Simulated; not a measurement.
This script drives the DFT code, driven from Python.

Script `relaxed_scan_h3issi.py`:
```python
"""Relaxed scan of one distance in H3ISSi."""

import warnings

import dft
import numpy as np

warnings.simplefilter("ignore", dft.DeckWarning)

h3issi = (
    dft.Crystal.molecule()
    .atom("S", (-0.9853, -1.4356, -0.1059))
    .atom("Si", (0.4579, 0.0827, 0.2886))
    .atom("I", (-0.622, 2.2928, 0.2126))
    .atom("H", (-1.3673, -0.8586, -1.286))
    .atom("H", (1.5056, 0.0002, -0.7812))
    .atom("H", (1.0531, -0.1455, 1.6258))
)

calculation = (
    h3issi.calculation()
    .basis(gaussian="def2-SVP")
    .functional("HF")
)
symbols = [site.symbol for site in h3issi.cartesian_sites]
pairs = [(0, 1), (0, 3), (1, 2), (1, 4), (1, 5)]
print("held (A)   E (eV)        ", "  ".join(f"{symbols[i]}{i}-{symbols[j]}{j}" for i, j in pairs))
for length in [1.96, 2.13, 2.3, 2.56, 2.88]:
    data = calculation.relax(constraints=[dft.DistanceConstraint((0, 1), at=length)], force_tolerance=0.02, max_steps=60).run().report
    xyz = np.array(data["positions_ang"])
    print(f"{length:6.2f} {data['free_energy_ev']:14.5f}  ", "  ".join(f"{np.linalg.norm(xyz[i] - xyz[j]):.3f}" for i, j in pairs))
```

It is started by `python relaxed_scan_h3issi.py`. How long does it take on 1 thread of Arm Neoverse V1, with other jobs on the host, and how much memory does it need?

It took about 69 s, with a peak of 0.25 GiB, for 5 runs of the engine.

Output of `python relaxed_scan_h3issi.py`:
```text
held (A)   E (eV)         S0-Si1  S0-H3  Si1-I2  Si1-H4  Si1-H5
  1.96   -26794.99842   1.960  1.336  2.488  1.474  1.472
  2.13   -26795.34924   2.130  1.336  2.471  1.471  1.470
  2.30   -26795.17720   2.300  1.337  2.458  1.469  1.468
  2.56   -26794.48963   2.560  1.337  2.442  1.468  1.467
  2.88   -26793.47760   2.880  1.337  2.425  1.465  1.465
```

What to keep in mind:
- Total energies depend on the basis set; only differences at equal settings carry meaning.
- The energies are electronic: no zero-point or thermal terms, and the basis set is short of its limit.
- def2 sets replace the cores of elements past krypton by effective core potentials.
- The script silences the warnings on its input, which a real study should read.
